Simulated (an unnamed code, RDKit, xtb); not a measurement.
# C6H11Si+: ranking a sample of isomers

A sample of isomers of C6H11Si+ (charge +1) is drawn. Aim: find which of them has the lowest free energy at 298.15 K, then its properties. The sample is small against all isomers, and the most stable one of this formula need not be in it.

The funnel: GFN2-xTB relaxations, single points with a density functional, relaxations at r2SCAN-D4/def2-SVP, harmonic vibrations (at GFN2-xTB), and a last energy at a higher level. All values are calculated.

### Step 1. Possible bonding patterns

Isomers were taken from a list of plausible structures; this is a sample, not all of them. That gives 5 candidates.

| label | SMILES | spin |
| --- | --- | --- |
| c221 | CC#CC[Si+](C)C | singlet |
| c293 | C=CC(=C)[Si+](C)C | singlet |
| c346 | C[Si+]1CCC12CC2 | singlet |
| c844 | CCC#C[Si+](C)C | singlet |
| c956 | C1C[Si+](C2CC2)C1 | singlet |

Candidates are built by distance geometry, with a force field where one applies, in up to four conformers (letters a to d).

### Step 2. Cheap relaxation of all starts

All 10 starts are relaxed the same way. One of them, c956a (taken from a list of plausible isomers, embedded by distance geometry and MMFF94), in full:

File start.xyz:

```xyz
18
c956a
C      0.737039     0.598578    -0.739392
C      1.428963    -0.401878     0.214289
C     -0.975455    -2.338069    -0.400052
C     -0.275614    -3.678247    -0.420976
C     -0.205529    -2.807239    -1.587825
C     -0.603031     0.780694     0.008917
Si    -0.280296    -0.991586     0.722487
H      1.301038     1.563123    -0.859973
H      0.637289     0.183452    -1.775523
H      1.910643     0.070844     1.093225
H      2.109333    -1.116988    -0.210379
H     -2.066193    -2.372033    -0.433391
H     -0.939610    -4.576184    -0.406530
H      0.596699    -3.868063     0.184298
H      0.732293    -2.399666    -1.854682
H     -0.800634    -3.118664    -2.464280
H     -0.588967     1.491301     0.802986
H     -1.443519     0.861499    -0.634851
```

The run is started by

```bash
$ xtb start.xyz --gfn 2 --opt --chrg 1
```

Standard output (excerpt; [...] marks lines left out):

```text
* xtb version 6.7.1
[...]
          :  # basis functions                  45          :
[...]
          :  # electrons                        38          :
[...]
          :  Hamiltonian                  GFN2-xTB          :
[...]
          :  net charge                          1          :
          :  unpaired electrons                  0          :
[...]
   *** convergence criteria satisfied after 14 iterations ***
[...]
   *** GEOMETRY OPTIMIZATION CONVERGED AFTER 39 ITERATIONS ***
[...]
   *** convergence criteria satisfied after 3 iterations ***
[...]
         ::                     SUMMARY                     ::
         :::::::::::::::::::::::::::::::::::::::::::::::::::::
         :: total energy             -19.695732570973 Eh    ::
         :: gradient norm              0.000612581668 Eh/a0 ::
         :: HOMO-LUMO gap              3.272282108570 eV    ::
         ::.................................................::
         :: SCC energy               -19.997090905495 Eh    ::
         :: -> isotropic ES            0.097866839074 Eh    ::
         :: -> anisotropic ES         -0.011729670767 Eh    ::
         :: -> anisotropic XC          0.007958418978 Eh    ::
         :: -> dispersion             -0.010280162527 Eh    ::
         :: repulsion energy           0.301358334522 Eh    ::
         :: add. restraining           0.000000000000 Eh    ::
         :: total charge               1.000000000000 e     ::
         :::::::::::::::::::::::::::::::::::::::::::::::::::::
[...]
        19        2.0000           -0.5765587             -15.6890 (HOMO)
        20                         -0.4563045             -12.4167 (LUMO)
[...]
          | TOTAL ENERGY              -19.695732570973 Eh   |
          | GRADIENT NORM               0.000612581668 Eh/α |
          | HOMO-LUMO GAP               3.272282108570 eV   |
           -------------------------------------------------
[...]
```

### Step 3. Distinct minima at GFN2-xTB

10 of the 10 relaxations converged; 3 ended on a minimum already found. 7 distinct structures remain:

| label | start | SMILES after | spin | energy (kcal/mol) |
| --- | --- | --- | --- | --- |
| c346a | drawn | C[Si+]1CCC12CC2 | singlet | 0.0 |
| c844a | drawn | CCC#C[Si+](C)C | singlet | 2.7 |
| c956a | drawn | C1C[Si+](C2CC2)C1 | singlet | 5.0 |
| c956c | drawn | C1C[Si+](C2CC2)C1 | singlet | 5.9 |
| c221b | drawn | CC#CC[Si+](C)C | singlet | 9.9 |
| c221a | drawn | CC#CC[Si+](C)C | singlet | 9.9 |
| c293a | drawn | C=CC(=C)[Si+](C)C | singlet | 11.3 |

### Step 4. Second filter: single points

A choice of the minima (the low ones first, few conformers of a pattern, up to a cap) and the lowest that fell apart get a single point at r2SCAN-D4/def2-SVP on the tight-binding geometry, and one at HF/STO-3G for comparison. The lowest singlets are also tried as triplets at the same geometry (label ending in t). The first, c346a:

File input.yaml:

```yaml
crystal:
  periodic: [false, false, false]
  atoms:
    - {symbol: C, position_ang: [2.233997, 0.155286, -1.795060]}
    - {symbol: C, position_ang: [1.275785, -2.318729, 0.599693]}
    - {symbol: C, position_ang: [-0.274725, -2.443633, 0.645647]}
    - {symbol: C, position_ang: [-0.645142, -1.348952, -0.379284]}
    - {symbol: C, position_ang: [-1.822568, -1.451246, -1.327277]}
    - {symbol: C, position_ang: [-1.854240, -0.447450, -0.237552]}
    - {symbol: Si, position_ang: [1.157912, -0.941428, -0.717240]}
    - {symbol: H, position_ang: [3.085717, 0.545268, -1.235212]}
    - {symbol: H, position_ang: [2.629990, -0.404509, -2.643789]}
    - {symbol: H, position_ang: [1.675369, 1.005518, -2.191368]}
    - {symbol: H, position_ang: [1.777408, -3.234206, 0.292232]}
    - {symbol: H, position_ang: [1.713319, -2.028412, 1.553005]}
    - {symbol: H, position_ang: [-0.676592, -2.236321, 1.634651]}
    - {symbol: H, position_ang: [-0.615411, -3.428244, 0.333617]}
    - {symbol: H, position_ang: [-2.433537, -2.335709, -1.232496]}
    - {symbol: H, position_ang: [-1.700309, -1.115058, -2.345149]}
    - {symbol: H, position_ang: [-1.755161, 0.597920, -0.485542]}
    - {symbol: H, position_ang: [-2.487495, -0.632541, 0.616551]}
basis:
  gaussian:
    orbitals: def2-SVP
hamiltonian:
  xc: r2scan
  dispersion: d4
scf:
  lower_state_search: off
total_charge: 1
```

The run is started by

```bash
$ dft run input.yaml --threads 4 --pin off --max-ram 7830MiB --events-out events.jsonl --progress --plain --runs-dir runs
```

Standard output (excerpt; [...] marks lines left out):

```text
Warning: RAYON_NUM_THREADS=4 ignored (pool sized by the plan → 4); use --threads N
Functional definition: r2SCAN
  name "r2SCAN"
[...]
1782 factors; their error is unknown
[...]
mean field -14258.68939843 eV, -523.9971705053 hartree, gradient 7.6e-6 eV, S^2 0.000000; 0 other end points of the search recorded, 0 dependent functions left out
reference -14258.68941027 eV, -523.9971709406 hartree; 30, 30 occupied and 127, 127 virtual orbitals, 1782 factors
Total energy: -14258.79550977 eV, -524.0010700252 hartree
Checks for a lower state left out: stability, starts, cluster_reference, orbital_swaps, neighbouring_geometries, increment
```

It took 1.6 s on 4 threads of AMD EPYC 7R43 (Zen 3), shared host; peak memory 0.22 GiB.

Relative energies in kcal/mol, each column from its lowest structure that stays in one piece:

| label | SMILES | spin | GFN2-xTB | HF/STO-3G | r2SCAN-D4/def2-SVP |
| --- | --- | --- | --- | --- | --- |
| c844a | CCC#C[Si+](C)C | singlet | 2.7 | 1.4 | 0.0 |
| c293a | C=CC(=C)[Si+](C)C | singlet | 11.3 | 21.0 | 5.0 |
| c346a | C[Si+]1CCC12CC2 | singlet | 0.0 | 0.0 | 8.0 |
| c221b | CC#CC[Si+](C)C | singlet | 9.9 | 9.6 | 10.6 |
| c956a | C1C[Si+](C2CC2)C1 | singlet | 5.0 | 2.2 | 11.3 |
| c221a | CC#CC[Si+](C)C | singlet | 9.9 | 10.3 | 13.0 |
| c956c | C1C[Si+](C2CC2)C1 | singlet | 5.9 | 6.4 | 16.4 |
| c293at | C=CC(=C)[Si+](C)C | triplet | – | – | 63.2 |
| c844at | CCC#C[Si+](C)C | triplet | – | – | 73.1 |
| c346at | C[Si+]1CCC12CC2 | triplet | – | – | 81.4 |

(Part 1 of 3 ends here.)
